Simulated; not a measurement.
# BeB2: one candidate of a structure search

Where does this trial cell of BeB2 go when cell and atoms are let free?

Method: DFT PBE, scalar-relativistic, plane waves, PAW.

1 further run of the same task is left out (it didn't finish).

**1. The starting structure**

The structure is orthorhombic, space group Pnnm (No. 58). The conventional cell has a = 3.971 Å, b = 4.448 Å, c = 2.178 Å, α = 90.00°, β = 90.00°, γ = 90.00°. Around Be (site symmetry 2/m) lie 6 B at 1.75 to 1.77 Å. B (site symmetry m) has 3 Be at 1.75 to 1.77 Å and 1 B at 1.97 Å as nearest neighbours.

Structure file:

```
Be B
1.0
     3.97101    0.00000    0.00000
     0.00000    4.44837    0.00000
     0.00000    0.00000    2.17815
Be B
2 4
Cartesian
  0.0000 0.0000 0.0000
  1.9855 2.2242 1.0891
  0.7473 2.8634 0.0000
  3.2237 1.5850 0.0000
  2.7328 3.8091 1.0891
  1.2382 0.6392 1.0891
```

Recipe of the guess: species swapped into a database cell of FeSb2 (Pnnm, No. 58), with Be on the Fe sites and B on the Sb sites. Lengths come from tabulated atomic sizes and are only a guess.

**2. A first look at the guess**

File input.yaml:

```yaml
crystal:
  lattice:
    - [3.97100611, 0.0, 0.0]
    - [0.0, 4.44837233, 0.0]
    - [0.0, 0.0, 2.1781545]
  atoms:
    - { symbol: Be, position: [0.0, 0.0, 0.0] }
    - { symbol: Be, position: [0.5, 0.5, 0.5] }
    - { symbol: B, position: [0.1882, 0.6437, 0.0] }
    - { symbol: B, position: [0.8118, 0.3563, 0.0] }
    - { symbol: B, position: [0.6882, 0.8563, 0.5] }
    - { symbol: B, position: [0.3118, 0.1437, 0.5] }
basis:
  ecutwfc: 420
kpoints:
  mp_grid: { grid: [4, 4, 8] }
hamiltonian:
  xc: pbe
scf:
  occupations: { method: gaussian, width: 0.1 }
  lower_state_search: "off"
output:
  forces: true
  stress: true
  eigenvalues: true
```

The run is started by

```sh
$ dft run input.yaml --threads 1 --pin off --max-ram 2048MiB --backend cpu --events-out ev --progress --plain --runs-dir out
```

What it wrote (excerpt; [...] marks lines left out):

```text
[...]
SCF converged after 6 iterations
Free energy (F): -799.596461 eV
[...]
E sigma→0 (E₀):  -799.591718 eV
Entropy (-TS):   -0.009485 eV (-1.581 meV/atom)
Fermi energy:    10.932192 eV
[...]
--- Forces (eV/Å), atoms counted from 1 ---
  atom   1  Be     0.00000000     0.00000000     0.00000000
  atom   2  Be    -0.00000000     0.00000000     0.00000000
  atom   3  B     -1.55552326    -1.16140102     0.00000000
  atom   4  B      1.55552326     1.16140102     0.00000000
  atom   5  B     -1.55552326     1.16140102     0.00000000
  atom   6  B      1.55552326    -1.16140102     0.00000000
[...]
--- Stress (GPa, compression-positive) ---
       61.859190       0.000000       0.000000
        0.000000      62.576857       0.000000
        0.000000       0.000000      12.950229
  P = ⅓ Tr σ = 45.7954 GPa (457.954 kbar)
--- Band table (eV; the first three rows and the last of 45) ---
  k-point 0: bands = ["-4.3527", "0.8398", "2.0045", "2.3038", "3.4970", "6.9504", "7.6362", "9.6917", "10.4966", "16.2713", "16.6278", "20.0694", "21.1469", "21.4056"]
[...]
```

It took 2.4 s on 1 thread of Arm Neoverse V1, shared host; peak memory 0.29 GiB.

The probe gives pressure 45.8 GPa, largest force 1.94 eV/Å, gap on this mesh none (metal). A guess like this is first relaxed loosely on the coarse mesh.

**3. Rough relaxation on the coarse mesh**

input.yaml, as its differences from that of step 2:

```diff
@@ -25 +25,6 @@
   eigenvalues: true
+relax:
+  adjacent_minimum: "off"
+  f_tol: 0.04
+  max_steps: 70
+  cell: { stress_tol: 0.4 }
```

The run is started by

```sh
$ dft run input.yaml --threads 1 --pin off --max-ram 2048MiB --backend cpu --events-out ev --progress --plain --runs-dir out
```

What it wrote:

```text
Warning: RAYON_NUM_THREADS=1 ignored (pool sized by the plan → 1); use --threads N
Engine: dft, aarch64-unknown-linux-gnu
Pseudopotentials: kind: paw
Pseudopotential: Be, paw, valence charge 2, recommended cutoff 420 eV (normal), Be.paw
Pseudopotential: B, paw, valence charge 3, recommended cutoff 420 eV (normal), B.paw
Functional definition: PBE
  parameter kappa = 0.804
  parameter beta = 0.06672455060314922
  exchange = pbe_x(kappa = kappa, mu = beta*pi^2/3)
  correlation = pbe_c(beta = beta)
Crystal: 6 atoms, lattice volume = 38.476 Å³
Basis set: ecut = 420 eV, 773 PW (Γ), exchange–correlation on 54×60×30 points (8 copies of the dense FFT grid, shifted against one another)
Bands: 14, of which v1, the nominal top of the filled ones, is band 8 counted from 1 (7 counted from 0)
Symmetry: 8 space group operations
Space group: Pnnm (ITA 58), of the structure as read, at distance tolerance 3.4e-5 Å
k-points: 45 of 128
Non-local potential: Be, projectors of the file, l = 0: 2, l = 1: 2, l = 2: 1
Non-local potential: B, projectors of the file, l = 0: 2, l = 1: 2, l = 2: 1
PAW form: soft (Blöchl's): semilocal exchange-correlation on the pseudo side does not see the compensation charge
PAW one-centre angular grid: Be, 110 points (default); XC on 64 Gauss nodes
PAW one-centre angular grid: B, 110 points (default); XC on 64 Gauss nodes
Initial density: superposition of atomic densities (neutral atoms: chi_scale 0, normalization atom), corrected by the library's trained network
Initial wavefunctions: pseudopotential atomic-orbital guess
Functional: x = pbe(κ = 0.804, μ = 0.2195149727645171), c = pbe(β = 0.06672455060314922)
SCF iter   1: F=—  HF=-799.604999 eV  |F-HF|=—  |Δ(HF+E_count)|=         —  Δρ=9.61e-3  dr2=2.99e-2  ethr=1.77e-3  ⟨swp⟩=5.5  Hψ=3979  notcnv=0  defer=3
preconditioner: auto → none  [metal: Δε(μ)=0.039 eV  Ē_g=9.816 eV  σ=0.100 eV  W_gap=0.21  n_scr=8 (ndim 8)  ℏωp=23.9 eV  f_vac=0.000  D(μ)=1.90/eV (n_scr^D=12)  sad-step TF]
SCF iter   2: F=—  HF=-799.599460 eV  |F-HF|=—  |Δ(HF+E_count)|=   5.54e-3  Δρ=5.44e-3  dr2=9.50e-3  ethr=1.87e-4  ⟨swp⟩=1.0  Hψ=990  notcnv=0  defer=3
SCF iter   3: F=—  HF=-799.596402 eV  |F-HF|=—  |Δ(HF+E_count)|=   3.06e-3  Δρ=4.83e-4  dr2=1.43e-4  ethr=5.94e-5  ⟨swp⟩=2.1  Hψ=915  notcnv=0  defer=3
SCF iter   4: F=—  HF=-799.596354 eV  |F-HF|=—  |Δ(HF+E_count)|=   4.86e-5  Δρ=1.40e-4  dr2=5.19e-6  ethr=8.94e-7  ⟨swp⟩=2.4  Hψ=940  notcnv=0  defer=3
SCF iter   5: F=—  HF=-799.596461 eV  |F-HF|=—  |Δ(HF+E_count)|=   1.08e-4  Δρ=3.37e-5  dr2=5.95e-7  ethr=3.24e-8  ⟨swp⟩=2.3  Hψ=937  notcnv=0  defer=3
SCF iter   6: F=-799.596461 eV  HF=-799.596461 eV  |F-HF|=3.78e-8  |Δ(HF+E_count)|=   2.09e-7  Δρ=1.01e-5  dr2=5.46e-8  ethr=6.25e-10  ⟨swp⟩=6.5  Hψ=2687  notcnv=0
SCF 1 converged in 6 iterations: F = -799.596461 eV  dr2 = 5.46e-8
relax step   1: F+E_penalty+E_count = -799.59646082 eV  Δ(F+E_penalty+E_count) = +0.000e0 eV  max|allowed force component| = 1.556e0 eV/Å  Δτ_max = 0.0000 Å  P = +45.795 GPa  Ω = 38.476 Å³  (6 SCF iters, dr2 threshold 1.00e-7 eV, accepted)
Crystal: 6 atoms, lattice volume = 41.349 Å³
Basis set: ecut = 420 eV, 813 PW (Γ), exchange–correlation on 54×60×30 points (8 copies of the dense FFT grid, shifted against one another)
Initial density: handed on by an earlier stage of this run
Initial wavefunctions: those handed on with the density
iter 1 solved again at ethr=1.15e-3 eV; its pass at ethr=3.10e-3 eV (dr2=1.84e-1 eV) is discarded
SCF iter   1: F=—  HF=-801.222666 eV  |F-HF|=—  |Δ(HF+E_count)|=         —  Δρ=1.82e-2  dr2=1.84e-1  ethr=1.15e-3  ⟨swp⟩=1.1  Hψ=4503  notcnv=0
preconditioner: auto → none  [metal: Δε(μ)=0.034 eV  Ē_g=9.485 eV  σ=0.100 eV  W_gap=0.18  n_scr=8 (ndim 8)  ℏωp=23.1 eV  f_vac=0.000  D(μ)=1.55/eV (n_scr^D=8)]
SCF iter   2: F=—  HF=-801.161868 eV  |F-HF|=—  |Δ(HF+E_count)|=   6.08e-2  Δρ=4.46e-3  dr2=4.44e-3  ethr=1.15e-3  ⟨swp⟩=2.7  Hψ=1229  notcnv=0
SCF iter   3: F=—  HF=-801.161347 eV  |F-HF|=—  |Δ(HF+E_count)|=   5.21e-4  Δρ=1.92e-3  dr2=7.57e-4  ethr=2.77e-5  ⟨swp⟩=1.0  Hψ=664  notcnv=0
SCF iter   4: F=—  HF=-801.161293 eV  |F-HF|=—  |Δ(HF+E_count)|=   5.40e-5  Δρ=1.10e-4  dr2=1.95e-6  ethr=4.73e-6  ⟨swp⟩=1.5  Hψ=771  notcnv=0
SCF iter   5: F=—  HF=-801.161455 eV  |F-HF|=—  |Δ(HF+E_count)|=   1.62e-4  Δρ=1.12e-5  dr2=3.72e-8  ethr=3.75e-9  ⟨swp⟩=2.6  Hψ=2327  notcnv=0
SCF iter   6: F=-801.161455 eV  HF=-801.161455 eV  |F-HF|=2.11e-10  |Δ(HF+E_count)|=   7.57e-9  Δρ=2.03e-6  dr2=6.65e-10  ethr=2.32e-10  ⟨swp⟩=1.1  Hψ=1808  notcnv=0
the search or the solves at the SCF's close seem to have found levels that the self-consistency loop had missed (the run counts 2). By its estimate they hold under 1e-12 electrons; where the run keeps them, the occupations were computed again with them
SCF 2 converged in 6 iterations: F = -801.161455 eV  dr2 = 6.65e-10
relax step   2: F+E_penalty+E_count = -801.16145461 eV  Δ(F+E_penalty+E_count) = -1.565e0 eV  max|allowed force component| = 1.498e0 eV/Å  Δτ_max = 0.0529 Å  P = +22.667 GPa  Ω = 41.349 Å³  energy of the carried Pulay correction = -3.873e-3 eV  (6 SCF iters, dr2 threshold 6.00e-7 eV, accepted)
Crystal: 6 atoms, lattice volume = 43.246 Å³
Basis set: ecut = 420 eV, 839 PW (Γ), exchange–correlation on 54×60×30 points (8 copies of the dense FFT grid, shifted against one another)
iter 1 solved again at ethr=1.92e-3 eV; its pass at ethr=3.10e-3 eV (dr2=3.06e-1 eV) is discarded
SCF iter   1: F=—  HF=-802.596323 eV  |F-HF|=—  |Δ(HF+E_count)|=         —  Δρ=2.22e-2  dr2=3.06e-1  ethr=1.92e-3  ⟨swp⟩=1.0  Hψ=4476  notcnv=0
preconditioner: auto → none  [insulator: Δε(μ)=0.169 eV  Ē_g=9.467 eV  σ=0.100 eV  W_gap=0.58  n_scr=8 (ndim 8)  ℏωp=22.6 eV  f_vac=0.000  D(μ)=0.85/eV (n_scr^D=4)  ε∞_Penn≈6.7]
SCF iter   2: F=—  HF=-802.497261 eV  |F-HF|=—  |Δ(HF+E_count)|=   9.91e-2  Δρ=4.39e-3  dr2=5.35e-3  ethr=1.91e-3  ⟨swp⟩=2.7  Hψ=1225  notcnv=0
SCF iter   3: F=—  HF=-802.496559 eV  |F-HF|=—  |Δ(HF+E_count)|=   7.02e-4  Δρ=2.14e-3  dr2=9.98e-4  ethr=3.34e-5  ⟨swp⟩=1.2  Hψ=800  notcnv=0
SCF iter   4: F=—  HF=-802.496550 eV  |F-HF|=—  |Δ(HF+E_count)|=   9.05e-6  Δρ=9.24e-4  dr2=1.99e-4  ethr=6.24e-6  ⟨swp⟩=1.0  Hψ=612  notcnv=0
SCF iter   5: F=—  HF=-802.496725 eV  |F-HF|=—  |Δ(HF+E_count)|=   1.75e-4  Δρ=1.99e-4  dr2=8.82e-6  ethr=1.25e-6  ⟨swp⟩=1.0  Hψ=612  notcnv=0
SCF iter   6: F=-802.496725 eV  HF=-802.496725 eV  |F-HF|=6.47e-9  |Δ(HF+E_count)|=   7.74e-8  Δρ=2.14e-5  dr2=1.01e-7  ethr=3.75e-9  ⟨swp⟩=3.8  Hψ=2414  notcnv=0
SCF 3 converged in 6 iterations: F = -802.496725 eV  dr2 = 1.01e-7
relax step   3: F+E_penalty+E_count = -802.49672502 eV  Δ(F+E_penalty+E_count) = -1.335e0 eV  max|allowed force component| = 1.674e0 eV/Å  Δτ_max = 0.0702 Å  P = +9.533 GPa  Ω = 43.246 Å³  energy of the carried Pulay correction = -6.281e-3 eV  (6 SCF iters, dr2 threshold 6.00e-7 eV, accepted)
[... from here on, the SCF cycles and remarks between the steps are left out ...]
relax step   4: F+E_penalty+E_count = -803.56568964 eV  Δ(F+E_penalty+E_count) = -1.069e0 eV  max|allowed force component| = 1.028e0 eV/Å  Δτ_max = 0.1157 Å  P = +6.412 GPa  Ω = 44.534 Å³  energy of the carried Pulay correction = -7.854e-3 eV  (6 SCF iters, dr2 threshold 6.00e-7 eV, accepted)
relax step   5: F+E_penalty+E_count = -804.13479850 eV  Δ(F+E_penalty+E_count) = -5.691e-1 eV  max|allowed force component| = 1.016e0 eV/Å  Δτ_max = 0.0565 Å  P = +1.175 GPa  Ω = 45.560 Å³  energy of the carried Pulay correction = -9.072e-3 eV  (6 SCF iters, dr2 threshold 6.00e-7 eV, accepted)
relax step   6: F+E_penalty+E_count = -804.63132785 eV  Δ(F+E_penalty+E_count) = -4.965e-1 eV  max|allowed force component| = 9.108e-1 eV/Å  Δτ_max = 0.0996 Å  P = -4.872 GPa  Ω = 46.554 Å³  energy of the carried Pulay correction = -1.023e-2 eV  (6 SCF iters, dr2 threshold 6.00e-7 eV, accepted)
relax step   7: F+E_penalty+E_count = -805.23457188 eV  Δ(F+E_penalty+E_count) = -6.032e-1 eV  max|allowed force component| = 3.409e-1 eV/Å  Δτ_max = 0.2000 Å  P = +2.651 GPa  Ω = 45.856 Å³  energy of the carried Pulay correction = -9.419e-3 eV  (6 SCF iters, dr2 threshold 6.00e-7 eV, accepted)
relax step   8: F+E_penalty+E_count = -805.22610261 eV  Δ(F+E_penalty+E_count) = +8.469e-3 eV  max|allowed force component| = 1.568e0 eV/Å  Δτ_max = 0.1913 Å  P = -3.064 GPa  Ω = 45.670 Å³  energy of the carried Pulay correction = -9.202e-3 eV  (6 SCF iters, dr2 threshold 6.00e-7 eV, rejected (line search))
relax step   9: F+E_penalty+E_count = -805.40093979 eV  Δ(F+E_penalty+E_count) = -1.664e-1 eV  max|allowed force component| = 1.028e-1 eV/Å  Δτ_max = 0.0957 Å  P = +1.277 GPa  Ω = 45.772 Å³  energy of the carried Pulay correction = -9.321e-3 eV  (7 SCF iters, accepted)
relax step  10: F+E_penalty+E_count = -805.41273188 eV  Δ(F+E_penalty+E_count) = -1.179e-2 eV  max|allowed force component| = 1.137e-1 eV/Å  Δτ_max = 0.0374 Å  P = -0.218 GPa  Ω = 45.631 Å³  energy of the carried Pulay correction = -9.156e-3 eV  (6 SCF iters, dr2 threshold 6.00e-7 eV, accepted)
relax step  11: F+E_penalty+E_count = -805.41436731 eV  Δ(F+E_penalty+E_count) = -1.635e-3 eV  max|allowed force component| = 4.059e-2 eV/Å  Δτ_max = 0.0085 Å  P = -0.034 GPa  Ω = 45.704 Å³  energy of the carried Pulay correction = -9.242e-3 eV  (6 SCF iters, dr2 threshold 6.00e-7 eV, accepted)
relax step  12: F+E_penalty+E_count = -805.41450978 eV  Δ(F+E_penalty+E_count) = -1.425e-4 eV  max|allowed force component| = 4.258e-3 eV/Å  Δτ_max = 0.0015 Å  P = +0.082 GPa  Ω = 45.716 Å³  energy of the carried Pulay correction = -9.255e-3 eV  (6 SCF iters, dr2 threshold 1.03e-7 eV, accepted)
relax step  13: F+E_penalty+E_count = -805.47190566 eV  Δ(F+E_penalty+E_count) = -5.740e-2 eV  max|allowed force component| = 4.389e-2 eV/Å  Δτ_max = 0.0000 Å  P = +1.085 GPa  Ω = 45.716 Å³  stress off target by 2.39e0 GPa  SCF on the basis re-selected at this cell (its energy is not comparable with the rows above)  (6 SCF iters)
relax step  14: F+E_penalty+E_count = -805.47290489 eV  Δ(F+E_penalty+E_count) = -9.992e-4 eV  max|allowed force component| = 1.122e-3 eV/Å  Δτ_max = 0.0002 Å  P = +0.122 GPa  Ω = 45.980 Å³  energy of the carried Pulay correction = -3.294e-4 eV  (6 SCF iters, dr2 threshold 6.00e-7 eV, accepted)
iter 1 solved again at ethr=4.89e-7 eV; its pass at ethr=3.10e-3 eV (dr2=7.82e-5 eV) is discarded
SCF iter   1: F=—  HF=-805.473236 eV  |F-HF|=—  |Δ(HF+E_count)|=         —  Δρ=1.64e-5  dr2=1.33e-8  ethr=4.89e-7  ⟨swp⟩=2.4  Hψ=5237  notcnv=0
eigensolver tolerance schedule: the retry pair's looser diagonalisation over-reported the residual by 5894.01 of it (diagonalisation noise at 13.19 of the residual, at the tolerance the schedule requests for it); recorded, not acted on — ethr = c·dr2/N_el stays at c = 1.0e-1
preconditioner: auto → none  [metal: Δε(μ)=0.137 eV  Ē_g=10.076 eV  σ=0.100 eV  W_gap=0.48  n_scr=8 (ndim 8)  ℏωp=21.9 eV  f_vac=0.000  D(μ)=1.08/eV (n_scr^D=8)]
SCF iter   2: F=—  HF=-805.473258 eV  |F-HF|=—  |Δ(HF+E_count)|=   2.13e-5  Δρ=8.51e-6  dr2=3.39e-9  ethr=8.29e-11  ⟨swp⟩=2.6  Hψ=1123  notcnv=0
iter 3 did not close the SCF: its close was put off for the readings that it lacked (scf_convergence_deferred on its scf_iter line)
SCF iter   3: F=-805.473258 eV  HF=-805.473258 eV  |F-HF|=7.78e-10  |Δ(HF+E_count)|=   2.62e-8  Δρ=1.66e-6  dr2=3.19e-10  ethr=2.12e-11  ⟨swp⟩=2.0  Hψ=987  notcnv=0
iter 4 did not close the SCF: its close was put off for the readings that it lacked (scf_convergence_deferred on its scf_iter line)
SCF iter   4: F=-805.473258 eV  HF=-805.473258 eV  |F-HF|=8.19e-12  |Δ(HF+E_count)|=  8.95e-10  Δρ=1.95e-7  dr2=5.23e-12  ethr=2.00e-12  ⟨swp⟩=2.2  Hψ=962  notcnv=0
iter 5 did not close the SCF: its close was put off for the readings that it lacked (scf_convergence_deferred on its scf_iter line)
SCF iter   5: F=-805.473258 eV  HF=-805.473258 eV  |F-HF|=2.05e-12  |Δ(HF+E_count)|=  6.71e-12  Δρ=9.27e-8  dr2=1.19e-12  ethr=1.00e-12  ⟨swp⟩=1.0  Hψ=630  notcnv=0
iter 6 did not close the SCF: its close was put off for the readings that it lacked (scf_convergence_deferred on its scf_iter line)
SCF iter   6: F=-805.473258 eV  HF=-805.473258 eV  |F-HF|=1.14e-13  |Δ(HF+E_count)|=  2.16e-12  Δρ=3.84e-9  dr2=2.70e-15  ethr=1.00e-12  ⟨swp⟩=1.0  Hψ=630  notcnv=0
SCF iter   7: F=-805.473258 eV  HF=-805.473258 eV  |F-HF|=1.14e-13  |Δ(HF+E_count)|=  1.14e-13  Δρ=5.27e-10  dr2=4.50e-17  ethr=1.00e-12  ⟨swp⟩=1.1  Hψ=1507  notcnv=0
SCF 15 converged in 7 iterations: F = -805.473258 eV  dr2 = 4.50e-17
relax step  15: F+E_penalty+E_count = -805.47325766 eV  Δ(F+E_penalty+E_count) = -3.528e-4 eV  max|allowed force component| = 1.217e-3 eV/Å  Δτ_max = 0.0000 Å  P = +0.123 GPa  Ω = 45.980 Å³  stress off target by 1.74e-1 GPa  SCF on the basis re-selected at this cell (its energy is not comparable with the rows above)  (7 SCF iters)
basis re-selected at this cell: Δ(F+E_penalty+E_count) = -3.528e-4 eV, ΔP = +0.000 GPa vs the last step (what re-selecting the basis moved, of the pressure what is left beyond the Pulay correction that the steps carried, after the strain that the cell walked since its last selection, with what the two solves' SCF thresholds leave and, on support functions, any second-order correction that the steps lacked; it is no measure of the basis error at this ecutwfc). This SCF's stress stands 1.74e-1 GPa from its target on what of the cell is left free (relax.cell.stress_tol is 4.00e-1 GPa) and its largest allowed force component is 1.22e-3 eV/Å (relax.f_tol is 4.00e-2 eV/Å): within both
SCF converged after 7 iterations
Free energy (F): -805.473258 eV
Harris-Foulkes:  -805.473258 eV  (|F-HF|=1.14e-13)
Internal energy: -805.467882 eV  (E = F + TS)
E sigma→0 (E₀):  -805.470570 eV
Entropy (-TS):   -0.005375 eV (-0.896 meV/atom)
Fermi energy:    8.712490 eV
--- Per-component energies (eV) ---
  E_band       = 46.407535
  E_kinetic    = 227.258714
  E_local      = -70.221038  (includes V_loc(G=0)·N_el)
  E_nonlocal   = 59.295041
  E_hartree    = 17.322162
  E_xc         = -165.674865
  E_vxc        = -191.005933  (∫ρ·V_xc dr)
  E_paw        = -433.535341  (= ΣΔE_a)
  E_vpaw       = -13.563561  (= ΣTr[D̂ρ^β])
  E_aug_tail   = -0.000011  (compensation charges beyond the density's cutoff)
  E_ewald      = -439.912544
  E_smearing   = -0.005375  (= −TS)
  E_closure    = 0.000000  (closes the sum)
  Σ components = -805.473258   (vs F -805.473258, Δ=0.00e0)
--- Forces (eV/Å), atoms counted from 1 ---
  atom   1  Be     0.00000000     0.00000000     0.00000000
  atom   2  Be     0.00000000     0.00000000     0.00000000
  atom   3  B     -0.00121737    -0.00007523     0.00000000
  atom   4  B      0.00121737     0.00007523     0.00000000
  atom   5  B     -0.00121737     0.00007523     0.00000000
  atom   6  B      0.00121737    -0.00007523     0.00000000
  max |Σ_I F_I| component: 6.51e-19 eV/Å
--- Stress (GPa, compression-positive) ---
        0.090328       0.000000       0.000000
        0.000000       0.103823       0.000000
        0.000000       0.000000       0.174198
  P = ⅓ Tr σ = 0.1228 GPa (1.228 kbar)
--- Band table (eV; the first three rows and the last of 45) ---
  k-point 0: bands = ["-5.2444", "-1.3954", "-0.9723", "1.0745", "1.7580", "3.2321", "3.8765", "6.4725", "7.7837", "14.3422", "16.2834", "16.9167", "18.1129", "18.1173"]
  k-point 1: bands = ["-4.7991", "-0.9733", "-0.5150", "1.6102", "2.0879", "3.6342", "4.2137", "6.9972", "8.2699", "14.7800", "15.5695", "16.3142", "16.4040", "17.1974"]
  k-point 2: bands = ["-3.4671", "0.2750", "0.8396", "3.0370", "3.1999", "4.7880", "5.0987", "8.5520", "9.6096", "10.5925", "12.6317", "14.6962", "15.9423", "16.8566"]
  k-point 44: bands = ["2.7048", "2.7048", "4.1591", "4.1591", "4.4834", "4.4834", "5.5200", "5.5200", "10.6767", "10.6767", "12.2022", "12.2022", "14.8977", "14.8977"]
--- Relaxed structure (13 steps of the walk, 12 accepted, 2 SCFs on fresh bases) ---
  F+E_penalty+E_count = -805.47325766 eV   max|allowed force component| = 1.217e-3 eV/Å   (the final SCF, on the basis selected at the relaxed cell)
  cell:  # Å, volume = 45.9802 Å³
    - [4.865136430165069, 0.0, 0.0]
    - [0.0, 4.654256901890806, 0.0]
    - [0.0, 0.0, 2.03060401389542]
  atoms:
    - { symbol: Be, position: [-2.9123156330723244e-19, 1.4298831737513957e-18, 0.0] }
    - { symbol: Be, position: [0.5, 0.5, 0.5] }
    - { symbol: B, position: [0.17052198901219717, 0.5000047774344091, 0.0] }
    - { symbol: B, position: [0.8294780109878029, 0.49999522256559115, 0.0] }
    - { symbol: B, position: [0.6705219890121971, 0.9999952225655908, 0.5] }
    - { symbol: B, position: [0.3294780109878029, 4.777434408848748e-6, 0.5] }
```

It took 31 s on 1 thread of Arm Neoverse V1, shared host; peak memory 0.31 GiB.

Relaxation path:

| step | E - E(step 1) (eV/cell) | largest force component (eV/Å) | pressure (GPa) | volume (Å³) |
| --- | --- | --- | --- | --- |
| 1 | 0.0000 | 1.5555 | 45.80 | 38.48 |
| 2 | -1.5650 | 1.4975 | 22.67 | 41.35 |
| 3 | -2.9003 | 1.6742 | 9.53 | 43.25 |
| 4 | -3.9692 | 1.0276 | 6.41 | 44.53 |
| 5 | -4.5383 | 1.0164 | 1.17 | 45.56 |
| 6 | -5.0349 | 0.9108 | -4.87 | 46.55 |
| 7 | -5.6381 | 0.3409 | 2.65 | 45.86 |
| 8 | -5.6296 | 1.5678 | -3.06 | 45.67 |
| 9 | -5.8045 | 0.1028 | 1.28 | 45.77 |
| 10 | -5.8163 | 0.1137 | -0.22 | 45.63 |
| 11 | -5.8179 | 0.0406 | -0.03 | 45.70 |
| 12 | -5.8180 | 0.0043 | 0.08 | 45.72 |
| 13 | -5.8754 | 0.0439 | 1.08 | 45.72 |
| 14 | -5.8764 | 0.0011 | 0.12 | 45.98 |
| 15 | -5.8768 | 0.0012 | 0.12 | 45.98 |

Step 1 is the start. Steps 13, 15 each repeat the geometry before them on a plane-wave basis chosen anew, so the energy can jump there without any move. Step 8 was tried and not accepted.

|  | before | after | change |
| --- | --- | --- | --- |
| a (Å) | 3.971 | 4.865 | +22.5 % |
| b (Å) | 4.448 | 4.654 | +4.6 % |
| c (Å) | 2.178 | 2.031 | -6.8 % |
| volume (Å³/atom) | 6.41 | 7.66 | +19.5 % |
| shortest distance (Å) | 1.752 | 1.659 | -5.3 % |
| space group (0.01 Å) | Pnnm | Immm | changed |

(Continued in part 2 of 2.)
